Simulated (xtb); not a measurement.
# triplet C3H11NSi: levels of theory compared

Aim: a comparison of 3 runs (GFN2-xTB, GFN0-xTB, GFN1-xTB) of triplet C3H11NSi. 

The calculation is run with xtb 6.7.1.

3 further runs of the same task are left out: 3 set aside as unsound or not needed.

### 1 Starting point

The species is C3H11NSi (16 atoms), meant as a triplet with charge 0. SMILES of the parent species: `[H][Si]([H])(C)N(C)C`. The coordinates come from a GFN2-xTB relaxation. This is one conformer, not always the lowest. That shape belongs to the parent species and isn't relaxed for this state.

Bond lengths: Si1–C4 1.908 Å, Si1–N8 1.724 Å, N8–C9 1.440 Å, N8–C10 1.440 Å, Si1–H2 1.466 Å, Si1–H3 1.466 Å, C4–H5 1.086 Å, C4–H6 1.088 Å, C4–H7 1.088 Å, C9–H11 1.094 Å, C9–H12 1.087 Å, C9–H13 1.098 Å, C10–H14 1.087 Å, C10–H15 1.098 Å, C10–H16 1.095 Å. Some angles: C4–Si1–N8 115.9°, Si1–N8–C9 121.8°, Si1–N8–C10 121.7°, C9–N8–C10 112.2°, Si1–C4–H5 111.5°, Si1–C4–H6 111.5°, Si1–C4–H7 111.5°, H2–Si1–C4 109.2°, H2–Si1–N8 104.9°, H3–Si1–C4 109.3°.

### 2 Energy and forces at GFN2-xTB (run 1)

start.xyz reads:

```xyz
16
C3H11NSi
Si     0.837580     0.752200     0.587950
H      0.802510     0.756450     2.053830
H      2.203660     0.756620     0.055810
C     -0.097910     2.280050    -0.067670
H      0.374930     3.203700     0.252820
H     -1.125520     2.300440     0.287910
H     -0.130060     2.291320    -1.154680
N      0.188700    -0.779480     0.133900
C      0.406270    -1.338550    -1.175490
C     -0.983900    -1.323220     0.769140
H      0.491970    -2.427060    -1.104480
H      1.327200    -0.943570    -1.595470
H     -0.418010    -1.108280    -1.862810
H     -1.077900    -0.919820     1.774180
H     -1.899810    -1.087650     0.210600
H     -0.899730    -2.413160     0.834450
```

Started as:

```
xtb start.xyz --uhf 2 --grad --json | tee xtb.out
```

The program printed:

```text
* xtb version 6.7.1
[...]
          :  # basis functions                  37          :
[...]
          :  # electrons                        32          :
[...]
          :  Hamiltonian                  GFN2-xTB          :
[...]
          :  net charge                          0          :
          :  unpaired electrons                  2          :
[...]
   *** convergence criteria satisfied after 15 iterations ***
[...]
         ::                     SUMMARY                     ::
         :::::::::::::::::::::::::::::::::::::::::::::::::::::
         :: total energy             -16.479694185765 Eh    ::
         :: gradient norm              0.107387763027 Eh/a0 ::
         :: HOMO-LUMO gap              0.794408107593 eV    ::
         ::.................................................::
         :: SCC energy               -16.700379863474 Eh    ::
         :: -> isotropic ES            0.008015842787 Eh    ::
         :: -> anisotropic ES          0.007485433445 Eh    ::
         :: -> anisotropic XC          0.002034265097 Eh    ::
         :: -> dispersion             -0.009412664461 Eh    ::
         :: repulsion energy           0.220685677710 Eh    ::
         :: add. restraining           0.000000000000 Eh    ::
         :: total charge              -0.000000000000 e     ::
         :::::::::::::::::::::::::::::::::::::::::::::::::::::
[...]
        17        1.0000           -0.1322788              -3.5995 (HOMO)
        18        0.0000           -0.1030848              -2.8051 (LUMO)
[...]
          | TOTAL ENERGY              -16.479694185765 Eh   |
          | GRADIENT NORM               0.107387763027 Eh/α |
          | HOMO-LUMO GAP               0.794408107593 eV   |
           -------------------------------------------------
[...]
```

Standard error:

```text
normal termination of xtb
```

Run time: 0.026 s. Hardware: 1 thread of Arm Neoverse V2, shared host.

### 3 Energy and forces at GFN0-xTB (run 2)

coord reads:

```
$coord
      1.582796807464      1.421451990944      1.111064474974  si
      1.516524112273      1.429483326973      3.881176206540  h
      4.164313871793      1.429804580414      0.105465615015  h
     -0.185023084862      4.308670050453     -0.127877766853  c
      0.708515015906      6.054115585464      0.477760558828  h
     -2.126924547789      4.347201566134      0.544071048541  h
     -0.245777779769      4.329967263878     -2.182028961583  h
      0.356591319717     -1.473003719623      0.253034328087  n
      0.767739032652     -2.529492904118     -2.221354162236  c
     -1.859301534019     -2.500523402627      1.453463951495  c
      0.929688561532     -4.586478688034     -2.087164710127  h
      2.508044512603     -1.783088879413     -3.015001340057  h
     -0.789924417355     -2.094345669400     -3.520200722214  h
     -2.036935789734     -1.738207883953      3.352714295789  h
     -3.590120588825     -2.055360619449      0.397976321846  h
     -1.700243286110     -4.560211494902      1.576881964694  h
$end
```

Started as:

```
xtb coord --gfn 0 --uhf 2 --grad > coord.out
```

The program printed:

```text
* xtb version 6.7.1
[...]
          :  # basis functions                  48          :
[...]
          :  # electrons                        32          :
[...]
 Zeroth order Hamiltonian       ...        0 min,  0.000 sec ( 13.851%)
[...]
         ::                     SUMMARY                     ::
         :::::::::::::::::::::::::::::::::::::::::::::::::::::
         :: total energy             -17.084685114879 Eh    ::
         :: gradient norm              0.130400659225 Eh/a0 ::
         :: HOMO-LUMO gap              0.249618167489 eV    ::
         ::.................................................::
         :: H0 energy                -17.195893781724 Eh    ::
         :: repulsion energy           0.241917316683 Eh    ::
         :: electrostat energy        -0.100950983864 Eh    ::
         :: -> Gsolv                   0.000000000000 Eh    ::
         ::    -> Gsasa                0.000000000000 Eh    ::
         ::    -> Gshift               0.000000000000 Eh    ::
         :: dispersion energy         -0.004539094464 Eh    ::
         :: short-range corr.         -0.025218571511 Eh    ::
         :: add. restraining           0.000000000000 Eh    ::
         :: total charge               0.000000000000 e     ::
         :::::::::::::::::::::::::::::::::::::::::::::::::::::
[...]
        17        0.9921           -0.2221658              -6.0454 (HOMO)
        18        0.0079           -0.2129925              -5.7958 (LUMO)
[...]
          | TOTAL ENERGY              -17.084685114879 Eh   |
          | GRADIENT NORM               0.130400659225 Eh/α |
          | HOMO-LUMO GAP               0.249618167489 eV   |
           -------------------------------------------------
[...]
```

Standard error:

```text
normal termination of xtb
```

It took 0.021 s on 1 thread of Arm Neoverse V2, shared host.

### 4 Energy and gradient at GFN1-xTB (run 3)

mol.xyz reads:

```xyz
16

Si     0.83758     0.75220     0.58795
H      0.80251     0.75645     2.05383
H      2.20366     0.75662     0.05581
C     -0.09791     2.28005    -0.06767
H      0.37493     3.20370     0.25282
H     -1.12552     2.30044     0.28791
H     -0.13006     2.29132    -1.15468
N      0.18870    -0.77948     0.13390
C      0.40627    -1.33855    -1.17549
C     -0.98390    -1.32322     0.76914
H      0.49197    -2.42706    -1.10448
H      1.32720    -0.94357    -1.59547
H     -0.41801    -1.10828    -1.86281
H     -1.07790    -0.91982     1.77418
H     -1.89981    -1.08765     0.21060
H     -0.89973    -2.41316     0.83445
```

Started as:

```
xtb --grad --uhf 2 --json --gfn 1 -- mol.xyz > out.txt 2> xtb.err
```

The program printed:

```text
* xtb version 6.7.1
[...]
          :  # basis functions                  48          :
[...]
          :  # electrons                        32          :
[...]
          :  Hamiltonian                  GFN1-xTB          :
[...]
          :  net charge                          0          :
          :  unpaired electrons                  2          :
[...]
   *** convergence criteria satisfied after 15 iterations ***
[...]
         ::                     SUMMARY                     ::
         :::::::::::::::::::::::::::::::::::::::::::::::::::::
         :: total energy             -17.112997944363 Eh    ::
         :: gradient norm              0.083928462778 Eh/a0 ::
         :: HOMO-LUMO gap              0.510683861087 eV    ::
         ::.................................................::
         :: SCC energy               -17.321148053129 Eh    ::
         :: -> electrostatic           0.007068083374 Eh    ::
         :: repulsion energy           0.213927191767 Eh    ::
         :: dispersion energy         -0.005777083001 Eh    ::
         :: halogen bond corr.         0.000000000000 Eh    ::
         :: add. restraining           0.000000000000 Eh    ::
         :: total charge              -0.000000000272 e     ::
         :::::::::::::::::::::::::::::::::::::::::::::::::::::
[...]
        17        0.9999           -0.1675202              -4.5585 (HOMO)
        18        0.0001           -0.1487529              -4.0478 (LUMO)
[...]
          | TOTAL ENERGY              -17.112997944363 Eh   |
          | GRADIENT NORM               0.083928462778 Eh/α |
          | HOMO-LUMO GAP               0.510683861087 eV   |
           -------------------------------------------------
[...]
```

Standard error:

```text
normal termination of xtb
```

Wall time 0.03 s (1 thread of Arm Neoverse V2, shared host).

### 5 The series

```
run     level  energy (Eh)  dipole moment (D)  HOMO energy (eV)  LUMO energy (eV)  wall time
  1  GFN2-xTB   -16.479694               4.77             -3.60             -2.81    0.026 s
  2  GFN0-xTB   -17.084685               8.74             -6.05             -5.80    0.021 s
  3  GFN1-xTB   -17.112998               4.31             -4.56             -4.05     0.03 s
```

### 6 Results

| quantity | value |
| --- | --- |
| run 3: total energy | -17.11300 Eh |
| run 3: dipole moment | 4.31 D |
| run 3: HOMO energy (partly filled) | -4.56 eV |
| run 3: LUMO energy | -4.05 eV |
| run 3: dispersion energy | -15.17 kJ/mol |
| run 3: largest force on an atom | 3.082 eV/Å |

**Reading.** The dipole moment (its size) runs from 4.31 D (GFN1-xTB) to 8.74 D (GFN0-xTB). Force-field and semi-empirical energies have zeros of their own, so their totals don't compare. All runs together took 0.077 s, the longest 0.03 s.
